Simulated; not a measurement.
# Ba2Hf: a trial structure relaxed, part 2 of 2

Aim: relax a trial structure of Ba2Hf and see where it ends.

DFT PBE, scalar-relativistic, plane waves, PAW. The steps go on from the part before.

**4. Relaxation on the finer mesh**

The end of the coarse run is made exact in the group found at a tolerance of 0.06 Å and reduced to its primitive cell.

Contents of input.yaml:

```yaml
crystal:
  lattice:
    - [0.0, 4.1612710334, 4.1612710334]
    - [4.1612710334, 0.0, 4.1612710334]
    - [4.1612710334, 4.1612710334, 0.0]
  atoms:
    - { symbol: Ba, position: [0.25, 0.25, 0.25] }
    - { symbol: Ba, position: [0.75, 0.75, 0.75] }
    - { symbol: Hf, position: [0.0, 0.0, 0.0] }
basis:
  ecutwfc: 420
kpoints:
  mp_grid: { grid: [10, 10, 10] }
hamiltonian:
  xc: pbe
scf:
  occupations: { method: gaussian, width: 0.1 }
output:
  forces: true
  stress: true
  eigenvalues: true
relax:
  adjacent_minimum: "off"
  f_tol: 0.01
  max_steps: 80
  cell: { stress_tol: 0.05 }
```

On the command line:

```sh
$ dft run input.yaml --threads 1 --pin off --max-ram 2048MiB --backend cpu --events-out ev --progress --plain --runs-dir out
```

Output:

```text
Warning: RAYON_NUM_THREADS=1 ignored (pool sized by the plan → 1); use --threads N
Engine: dft, x86_64-unknown-linux-gnu
Pseudopotentials: kind: paw
Pseudopotential: Ba, paw, valence charge 10, recommended cutoff 420 eV (normal), Ba.paw
Pseudopotential: Hf, paw, valence charge 26, recommended cutoff 420 eV (normal), Hf.paw
Functional definition: PBE
  parameter kappa = 0.804
  parameter beta = 0.06672455060314922
  exchange = pbe_x(kappa = kappa, mu = beta*pi^2/3)
  correlation = pbe_c(beta = beta)
Crystal: 3 atoms, lattice volume = 144.115 Å³
Basis set: ecut = 420 eV, 2741 PW (Γ), exchange–correlation on 80×80×80 points (8 copies of the dense FFT grid, shifted against one another)
Bands: 28, of which v1, the nominal top of the filled ones, is band 23 counted from 1 (22 counted from 0)
Symmetry: 48 space group operations
Space group: Fm-3m (ITA 225), of the structure as read, at distance tolerance 5.2e-5 Å
k-points: 47 of 1000
Non-local potential: Ba, projectors of the file, l = 0: 3, l = 1: 2, l = 2: 2, l = 3: 2
Non-local potential: Hf, projectors of the file, l = 0: 3, l = 1: 2, l = 2: 2, l = 3: 3
PAW form: soft (Blöchl's): semilocal exchange-correlation on the pseudo side does not see the compensation charge
PAW one-centre angular grid: Ba, 194 points (default); XC on 64 Gauss nodes
PAW one-centre angular grid: Hf, 590 points (default); XC on 64 Gauss nodes
Initial density: superposition of atomic densities (neutral atoms: chi_scale 0, normalization atom), corrected by the library's trained network
Initial wavefunctions: pseudopotential atomic-orbital guess
Functional: x = pbe(κ = 0.804, μ = 0.2195149727645171), c = pbe(β = 0.06672455060314922)
SCF iter   1: F=—  HF=-27617.037526 eV  |F-HF|=—  |Δ(HF+E_count)|=         —  Δρ=3.93e-3  dr2=1.87e-2  ethr=1.77e-3  ⟨swp⟩=6.4  Hψ=5697  notcnv=0
preconditioner: auto → LDOS  [metal: Δε(μ)=0.027 eV  Ē_g=10.868 eV  σ=0.100 eV  W_gap=0.15  n_scr=26 (ndim 8)  ℏωp=18.0 eV  f_vac=0.027  D(μ)=5.77/eV (n_scr^D=58)  β→1.0]
SCF iter   2: F=—  HF=-27617.040620 eV  |F-HF|=—  |Δ(HF+E_count)|=   3.09e-3  Δρ=7.86e-4  dr2=1.59e-3  ethr=4.06e-5  ⟨swp⟩=2.1  Hψ=2718  notcnv=0
preconditioner: auto → Kerker (q_TF=auto, 2.255 Å⁻¹)  [metal: Δε(μ)=0.028 eV  Ē_g=10.878 eV  σ=0.100 eV  W_gap=0.15  n_scr=26 (ndim 8)  ℏωp=18.0 eV  f_vac=0.007  D(μ)=5.74/eV (n_scr^D=58)  β→0.5]
SCF iter   3: F=—  HF=-27617.040857 eV  |F-HF|=—  |Δ(HF+E_count)|=   2.37e-4  Δρ=3.56e-4  dr2=2.73e-4  ethr=3.46e-6  ⟨swp⟩=2.0  Hψ=1878  notcnv=0
SCF iter   4: F=—  HF=-27617.040875 eV  |F-HF|=—  |Δ(HF+E_count)|=   1.76e-5  Δρ=2.36e-4  dr2=1.05e-4  ethr=5.94e-7  ⟨swp⟩=2.0  Hψ=2411  notcnv=0
SCF iter   5: F=—  HF=-27617.040868 eV  |F-HF|=—  |Δ(HF+E_count)|=   7.02e-6  Δρ=9.85e-5  dr2=2.06e-5  ethr=2.27e-7  ⟨swp⟩=2.0  Hψ=2341  notcnv=0
SCF iter   6: F=—  HF=-27617.040875 eV  |F-HF|=—  |Δ(HF+E_count)|=   7.20e-6  Δρ=2.87e-5  dr2=1.62e-6  ethr=4.47e-8  ⟨swp⟩=2.1  Hψ=1923  notcnv=0
SCF iter   7: F=-27617.040875 eV  HF=-27617.040875 eV  |F-HF|=2.59e-9  |Δ(HF+E_count)|=   7.58e-8  Δρ=5.38e-6  dr2=8.95e-8  ethr=2.17e-10  ⟨swp⟩=4.9  Hψ=6575  notcnv=0
SCF 1 converged in 7 iterations: F = -27617.040875 eV  dr2 = 8.95e-8
relax step   1: F+E_penalty+E_count = -27617.04087474 eV  Δ(F+E_penalty+E_count) = +0.000e0 eV  max|allowed force component| = 2.313e-18 eV/Å  Δτ_max = 0.0000 Å  P = +0.203 GPa  Ω = 144.115 Å³  (7 SCF iters, dr2 threshold 1.00e-7 eV, accepted)
Crystal: 3 atoms, lattice volume = 145.073 Å³
Initial density: handed on by an earlier stage of this run
Initial wavefunctions: those handed on with the density
iter 1 solved again at ethr=8.92e-8 eV; its pass at ethr=3.10e-3 eV (dr2=4.10e-5 eV) is discarded
SCF iter   1: F=—  HF=-27617.041788 eV  |F-HF|=—  |Δ(HF+E_count)|=         —  Δρ=1.73e-4  dr2=6.82e-5  ethr=8.92e-8  ⟨swp⟩=3.0  Hψ=8062  notcnv=0
preconditioner: auto → Kerker (q_TF=auto, 2.253 Å⁻¹)  [metal: Δε(μ)=0.026 eV  Ē_g=10.877 eV  σ=0.100 eV  W_gap=0.15  n_scr=26 (ndim 8)  ℏωp=18.0 eV  f_vac=0.005  D(μ)=5.71/eV (n_scr^D=58)]
SCF iter   2: F=—  HF=-27617.041783 eV  |F-HF|=—  |Δ(HF+E_count)|=   5.43e-6  Δρ=8.65e-5  dr2=1.48e-5  ethr=8.92e-8  ⟨swp⟩=2.0  Hψ=1917  notcnv=0
SCF iter   3: F=—  HF=-27617.041782 eV  |F-HF|=—  |Δ(HF+E_count)|=   1.33e-6  Δρ=4.99e-5  dr2=6.58e-6  ethr=3.22e-8  ⟨swp⟩=2.0  Hψ=1645  notcnv=0
SCF iter   4: F=—  HF=-27617.041782 eV  |F-HF|=—  |Δ(HF+E_count)|=   1.03e-7  Δρ=2.47e-5  dr2=2.40e-6  ethr=1.43e-8  ⟨swp⟩=2.0  Hψ=2402  notcnv=0
SCF iter   5: F=—  HF=-27617.041781 eV  |F-HF|=—  |Δ(HF+E_count)|=   2.96e-7  Δρ=1.03e-5  dr2=5.87e-7  ethr=5.21e-9  ⟨swp⟩=2.0  Hψ=1903  notcnv=0
SCF iter   6: F=-27617.041781 eV  HF=-27617.041781 eV  |F-HF|=3.03e-8  |Δ(HF+E_count)|=   1.51e-8  Δρ=3.30e-6  dr2=5.45e-8  ethr=2.25e-10  ⟨swp⟩=3.9  Hψ=6116  notcnv=0
SCF 2 converged in 6 iterations: F = -27617.041781 eV  dr2 = 5.45e-8
relax step   2: F+E_penalty+E_count = -27617.04178127 eV  Δ(F+E_penalty+E_count) = -9.065e-4 eV  max|allowed force component| = 9.059e-18 eV/Å  Δτ_max = 0.0000 Å  P = +0.111 GPa  Ω = 145.073 Å³  energy of the carried Pulay correction = -3.408e-5 eV  (6 SCF iters, dr2 threshold 1.03e-7 eV, accepted)
Crystal: 3 atoms, lattice volume = 146.251 Å³
Basis set: ecut = 420 eV, 2837 PW (Γ), exchange–correlation on 80×80×80 points (8 copies of the dense FFT grid, shifted against one another)
iter 1 solved again at ethr=1.35e-7 eV; its pass at ethr=3.10e-3 eV (dr2=6.23e-5 eV) is discarded
SCF iter   1: F=—  HF=-27617.042166 eV  |F-HF|=—  |Δ(HF+E_count)|=         —  Δρ=2.08e-4  dr2=1.03e-4  ethr=1.35e-7  ⟨swp⟩=3.0  Hψ=8061  notcnv=0
preconditioner: auto → Kerker (q_TF=auto, 2.250 Å⁻¹)  [metal: Δε(μ)=0.027 eV  Ē_g=10.879 eV  σ=0.100 eV  W_gap=0.15  n_scr=26 (ndim 8)  ℏωp=17.9 eV  f_vac=0.006  D(μ)=5.70/eV (n_scr^D=58)]
SCF iter   2: F=—  HF=-27617.042154 eV  |F-HF|=—  |Δ(HF+E_count)|=   1.14e-5  Δρ=1.02e-4  dr2=2.05e-5  ethr=1.35e-7  ⟨swp⟩=2.0  Hψ=1919  notcnv=0
SCF iter   3: F=—  HF=-27617.042153 eV  |F-HF|=—  |Δ(HF+E_count)|=   7.48e-7  Δρ=5.95e-5  dr2=9.30e-6  ethr=4.46e-8  ⟨swp⟩=2.0  Hψ=1645  notcnv=0
SCF iter   4: F=—  HF=-27617.042153 eV  |F-HF|=—  |Δ(HF+E_count)|=   8.86e-8  Δρ=2.96e-5  dr2=3.52e-6  ethr=2.02e-8  ⟨swp⟩=2.0  Hψ=2401  notcnv=0
SCF iter   5: F=—  HF=-27617.042153 eV  |F-HF|=—  |Δ(HF+E_count)|=   4.19e-7  Δρ=1.22e-5  dr2=8.45e-7  ethr=7.65e-9  ⟨swp⟩=2.0  Hψ=1944  notcnv=0
SCF iter   6: F=—  HF=-27617.042153 eV  |F-HF|=—  |Δ(HF+E_count)|=   2.16e-8  Δρ=4.06e-6  dr2=8.50e-8  ethr=1.84e-9  ⟨swp⟩=2.3  Hψ=2275  notcnv=0
SCF iter   7: F=-27617.042153 eV  HF=-27617.042153 eV  |F-HF|=1.82e-9  |Δ(HF+E_count)|=   1.32e-8  Δρ=1.04e-6  dr2=2.48e-9  ethr=6.74e-11  ⟨swp⟩=5.2  Hψ=5806  notcnv=0
SCF 3 converged in 7 iterations: F = -27617.042153 eV  dr2 = 2.48e-9
relax step   3: F+E_penalty+E_count = -27617.04215288 eV  Δ(F+E_penalty+E_count) = -3.716e-4 eV  max|allowed force component| = 1.079e-17 eV/Å  Δτ_max = 0.0000 Å  P = +0.002 GPa  Ω = 146.251 Å³  energy of the carried Pulay correction = -7.565e-5 eV  (7 SCF iters, dr2 threshold 3.10e-8 eV, accepted)
Initial wavefunctions: pseudopotential atomic-orbital guess (no wavefunctions were taken with the density)
iter 1 solved again at ethr=2.24e-7 eV; its pass at ethr=3.10e-3 eV (dr2=1.03e-4 eV) is discarded
SCF iter   1: F=—  HF=-27617.042221 eV  |F-HF|=—  |Δ(HF+E_count)|=         —  Δρ=9.57e-6  dr2=1.91e-8  ethr=2.24e-7  ⟨swp⟩=3.4  Hψ=9908  notcnv=0
eigensolver tolerance schedule: the retry pair's looser diagonalisation over-reported the residual by 5397.09 of it (diagonalisation noise at 0.64 of the residual, at the tolerance the schedule requests for it); recorded, not acted on — ethr = c·dr2/N_el stays at c = 1.0e-1
preconditioner: auto → Kerker (q_TF=auto, 2.250 Å⁻¹)  [metal: Δε(μ)=0.027 eV  Ē_g=10.874 eV  σ=0.100 eV  W_gap=0.15  n_scr=26 (ndim 8)  ℏωp=17.9 eV  f_vac=0.005  D(μ)=5.69/eV (n_scr^D=58)]
SCF iter   2: F=—  HF=-27617.042227 eV  |F-HF|=—  |Δ(HF+E_count)|=   6.23e-6  Δρ=5.32e-6  dr2=1.64e-8  ethr=4.15e-11  ⟨swp⟩=3.9  Hψ=3627  notcnv=0
SCF iter   3: F=—  HF=-27617.042227 eV  |F-HF|=—  |Δ(HF+E_count)|=   2.19e-8  Δρ=3.22e-6  dr2=3.12e-9  ethr=3.56e-11  ⟨swp⟩=2.0  Hψ=2361  notcnv=0
SCF iter   4: F=—  HF=-27617.042227 eV  |F-HF|=—  |Δ(HF+E_count)|=   1.83e-8  Δρ=8.28e-7  dr2=4.07e-10  ethr=6.77e-12  ⟨swp⟩=2.9  Hψ=2426  notcnv=0
SCF iter   5: F=—  HF=-27617.042227 eV  |F-HF|=—  |Δ(HF+E_count)|=   1.02e-9  Δρ=1.34e-7  dr2=6.71e-11  ethr=1.00e-12  ⟨swp⟩=2.0  Hψ=1511  notcnv=0
SCF iter   6: F=-27617.042227 eV  HF=-27617.042227 eV  |F-HF|=0.00e0  |Δ(HF+E_count)|=  2.91e-11  Δρ=4.25e-8  dr2=7.54e-12  ethr=1.00e-12  ⟨swp⟩=6.4  Hψ=6988  notcnv=0
SCF 4 converged in 6 iterations: F = -27617.042227 eV  dr2 = 7.54e-12
relax step   4: F+E_penalty+E_count = -27617.04222728 eV  Δ(F+E_penalty+E_count) = -7.441e-5 eV  max|allowed force component| = 8.095e-18 eV/Å  Δτ_max = 0.0000 Å  P = +0.002 GPa  Ω = 146.251 Å³  stress off target by 1.51e-3 GPa  SCF on the basis re-selected at this cell (its energy is not comparable with the rows above)  (6 SCF iters)
basis re-selected at this cell: Δ(F+E_penalty+E_count) = -7.441e-5 eV, ΔP = -0.000 GPa vs the last step (what re-selecting the basis moved, of the pressure what is left beyond the Pulay correction that the steps carried, after the strain that the cell walked since its last selection, with what the two solves' SCF thresholds leave and, on support functions, any second-order correction that the steps lacked; it is no measure of the basis error at this ecutwfc). This SCF's stress stands 1.51e-3 GPa from its target on what of the cell is left free (relax.cell.stress_tol is 5.00e-2 GPa) and its largest allowed force component is 8.10e-18 eV/Å (relax.f_tol is 1.00e-2 eV/Å): within both
SCF converged after 6 iterations
Free energy (F): -27617.042227 eV
Harris-Foulkes:  -27617.042227 eV  (|F-HF|=0.00e0)
Internal energy: -27617.013753 eV  (E = F + TS)
E sigma→0 (E₀):  -27617.027990 eV
Entropy (-TS):   -0.028475 eV (-9.492 meV/atom)
Fermi energy:    7.615379 eV
--- Per-component energies (eV) ---
  E_band       = -422.601054
  E_kinetic    = 759.009283
  E_local      = -8872.963316  (includes V_loc(G=0)·N_el)
  E_nonlocal   = -1129.802849
  E_hartree    = 4001.725011
  E_xc         = -632.363018
  E_vxc        = -532.324302  (∫ρ·V_xc dr)
  E_paw        = -17379.493756  (= ΣΔE_a)
  E_vpaw       = 1350.030069  (= ΣTr[D̂ρ^β])
  E_aug_tail   = -0.000005  (compensation charges beyond the density's cutoff)
  E_ewald      = -4363.125103
  E_smearing   = -0.028475  (= −TS)
  E_closure    = 0.000000  (closes the sum)
  Σ components = -27617.042227   (vs F -27617.042227, Δ=0.00e0)
--- Forces (eV/Å), atoms counted from 1 ---
  atom   1  Ba     0.00000000     0.00000000     0.00000000
  atom   2  Ba    -0.00000000    -0.00000000    -0.00000000
  atom   3  Hf     0.00000000    -0.00000000     0.00000000
  max |Σ_I F_I| component: 1.73e-18 eV/Å
--- Stress (GPa, compression-positive) ---
        0.001509       0.000000       0.000000
        0.000000       0.001509       0.000000
        0.000000       0.000000       0.001509
  P = ⅓ Tr σ = 0.0015 GPa (0.015 kbar)
--- Band table (eV; the first three rows and the last of 47) ---
  k-point 0: bands = ["-55.2369", "-23.8658", "-23.8658", "-23.8658", "-20.4408", "-20.3448", "-5.8348", "-5.8348", "-5.8348", "-5.4763", "-5.4763", "-5.4763", "-5.2405", "-5.2184", "-5.2184", "-5.2184", "-5.1920", "-5.1920", "-5.1920", "4.0292", "7.0374", "7.0374", "7.7024", "7.7024", "7.7024", "8.3581", "8.3581", "8.3581"]
  k-point 1: bands = ["-55.2369", "-23.8660", "-23.8658", "-23.8658", "-20.4381", "-20.3471", "-5.8273", "-5.8267", "-5.8267", "-5.4902", "-5.4856", "-5.4856", "-5.2399", "-5.2184", "-5.2183", "-5.2183", "-5.1935", "-5.1927", "-5.1927", "4.1188", "7.0808", "7.0808", "7.5623", "7.7434", "7.7434", "8.3560", "8.3560", "8.3806"]
  k-point 2: bands = ["-55.2369", "-23.8664", "-23.8658", "-23.8658", "-20.4305", "-20.3537", "-5.8065", "-5.8030", "-5.8030", "-5.5286", "-5.5125", "-5.5125", "-5.2382", "-5.2184", "-5.2181", "-5.2181", "-5.1965", "-5.1943", "-5.1943", "4.3689", "7.2027", "7.2027", "7.3275", "7.8428", "7.8428", "8.3215", "8.3687", "8.3687"]
  k-point 46: bands = ["-55.2369", "-23.8673", "-23.8667", "-23.8660", "-20.3943", "-20.3857", "-5.9545", "-5.9097", "-5.7336", "-5.5947", "-5.4265", "-5.4116", "-5.2179", "-5.2176", "-5.2174", "-5.2137", "-5.2004", "-5.2002", "-5.2001", "5.4851", "6.9887", "7.0408", "7.1432", "7.9719", "8.0946", "8.2428", "8.7627", "9.4779"]
--- Relaxed structure (3 steps of the walk, 3 accepted, 1 SCFs on fresh bases) ---
  F+E_penalty+E_count = -27617.04222728 eV   max|allowed force component| = 8.095e-18 eV/Å   (the final SCF, on the basis selected at the relaxed cell)
  cell:  # Å, volume = 146.2511 Å³
    - [-1.394858094005168e-33, 4.181733814865739, 4.181733814865739]
    - [4.181733814865739, 9.362746110445648e-34, 4.181733814865739]
    - [4.181733814865739, 4.181733814865739, 1.2611045781416587e-33]
  atoms:
    - { symbol: Ba, position: [0.25, 0.25, 0.25] }
    - { symbol: Ba, position: [0.7500000000000001, 0.7500000000000001, 0.7500000000000001] }
    - { symbol: Hf, position: [-2.0248485232190393e-35, 3.487239123321679e-35, 6.91019734114434e-36] }
```

Run time: 33 s. Hardware: 1 thread of Intel Xeon Platinum 8375C at 2.90GHz (Ice Lake), shared host; peak memory 0.56 GiB.

The steps of the relaxation:

```csv
step,energy from step 1 (eV/cell),largest force component (eV/Å),pressure (GPa),volume (Å³)
1,0.0000,0.0000,0.20,144.11
2,-0.0009,0.0000,0.11,145.07
3,-0.0013,0.0000,0.00,146.25
4,-0.0014,0.0000,0.00,146.25
```

Step 1 is the start. Step 4 repeats the geometry before it on a plane-wave basis chosen anew for that cell, so its energy need not be comparable with the rows above.

Lengths and angles in the start's conventional setting:

|  | before | after | change |
| --- | --- | --- | --- |
| a (Å) | 8.323 | 8.363 | +0.5 % |
| b (Å) | 8.323 | 8.363 | +0.5 % |
| c (Å) | 8.323 | 8.363 | +0.5 % |
| volume (Å³/atom) | 48.04 | 48.75 | +1.5 % |
| shortest distance (Å) | 3.604 | 3.621 | +0.5 % |
| space group (0.01 Å) | Fm-3m | Fm-3m | same |

Forces and stress were held to the start's 48 operations: a distortion of lower symmetry was not tested.

**5. Changing settings: ecutwfc 33.1 Ry, xc r2scan, hubbard.sites [{species: Hf, l: d, u_eff: 3.0}], hubbard.double_counting fll**

Edit input.yaml of step 4 so:

```diff
@@ -10,3 +10,3 @@
 basis:
-  ecutwfc: 420
+  ecutwfc: "33.1 Ry"
 kpoints:
@@ -14,3 +14,4 @@
 hamiltonian:
-  xc: pbe
+  xc: r2scan
+  hubbard: { sites: [{ species: Hf, l: d, u_eff: 3.0 }], double_counting: fll }
 scf:
@@ -19,4 +20,4 @@
   forces: true
+  eigenvalues: true
   stress: true
-  eigenvalues: true
 relax:
```

On the command line:

```sh
$ dft run input.yaml --threads 1 --pin off --max-ram 2048MiB --backend cpu --events-out ev --progress --plain --runs-dir out
```

Output, shortened:

```text
Warning: basis.ecutwfc = 450.3484423711014 eV is below the records' recommended 500 eV, and the density's cutoff is lower with it unless basis.ecutrho_ratio is high enough to keep the records' density cutoff: compare with a run at a higher cutoff
Warning: RAYON_NUM_THREADS=1 ignored (pool sized by the plan → 1); use --threads N
Ba: projections on atomic orbitals take those of the free atom [Kr 4d10] 5s2 5p6 6s2, of charge +0.00 (hamiltonian.pseudopotentials.projection_atoms); the dataset's partial waves leave at most 9.7e-6 of an orbital's norm unspanned inside its sphere
Hf: projections on atomic orbitals take those of the free atom [Kr 4d10] 4f14 5s2 5p6 5d2 6s2, of charge +0.00 (hamiltonian.pseudopotentials.projection_atoms); the dataset's partial waves leave at most 4.9e-5 of an orbital's norm unspanned inside its sphere
[...]
Pseudopotentials: kind: paw
Pseudopotential: Ba, paw, valence charge 10, recommended cutoff 500 eV (meta_gga), Ba.paw
[...]
  atom   2  Ba    -0.00000000    -0.00000000    -0.00000000
  atom   3  Hf    -0.00000000     0.00000000    -0.00000000
[...]
--- Stress (GPa, compression-positive) ---
        0.019895       0.000000       0.000000
        0.000000       0.019895       0.000000
        0.000000       0.000000       0.019895
  P = ⅓ Tr σ = 0.0199 GPa (0.199 kbar)
--- Band table (eV; the first three rows and the last of 47) ---
[... band rows left out ...]
[...]
Occupation matrices written to <dir>
--- Relaxed structure (3 steps of the walk, 3 accepted, 1 SCFs on fresh bases) ---
  F+E_penalty+E_count = -27656.54591860 eV   max|allowed force component| = 5.551e-17 eV/Å   (the final SCF, on the basis selected at the relaxed cell)
  cell:  # Å, volume = 151.2564 Å³
    - [1.9266875499386447e-34, 4.2289051484615445, 4.2289051484615445]
    - [4.2289051484615445, 7.451981598109801e-34, 4.2289051484615445]
    - [4.2289051484615445, 4.2289051484615445, 1.0795819494697533e-33]
  atoms:
    - { symbol: Ba, position: [0.24999999999999997, 0.24999999999999997, 0.24999999999999997] }
    - { symbol: Ba, position: [0.7499999999999999, 0.7499999999999999, 0.7499999999999999] }
    - { symbol: Hf, position: [-3.3104666331993817e-35, 1.5748821847259194e-35, 4.403242026682673e-35] }
```

It took 72 s on 1 thread of Intel Xeon Platinum 8375C at 2.90GHz (Ice Lake), shared host; peak memory 1.1 GiB.

```tsv
run	ending	energy change	pressure (GPa)	gap (eV)	force (eV/Å)	cycles	time
step 4	converged	-	0.0	0.00	0.00	-	33 s
variant	converged	not comparable	0.0	0.00	0.00	-	72 s
```

A change of functional puts the total energy on another scale; the final volume goes from 146.25 to 151.26 Å³. The cutoff and Hubbard U changed too. The cutoff is under what these potentials recommend, as the log warns, so basis error is mixed in. Cost: 72 s against 33 s.

**6. Outcome**

This closing draws on all 2 parts. Changes of volume or cell count from the first structure of part 1.

```
                              quantity                                                                      value
symmetry at the end (tolerance 0.05 Å)                                                space group Fm-3m (No. 225)
                     conventional cell  a = 8.363 Å, b = 8.363 Å, c = 8.363 Å, α = 90.00°, β = 90.00°, γ = 90.00°
                                volume                                                              48.75 Å³/atom
              energy over the elements                                                              +1.14 eV/atom
                       gap on the mesh                                                               none (metal)
```

What this shows: The space group Fm-3m (No. 225) is kept, and the volume per atom grows by 81.0 % from the first guess. The formation energy is positive, so the separate elements lie lower. No finished test with a distortion of lower symmetry is shown, so the end may be a saddle point. The runs treat Hf without spin-orbit coupling.
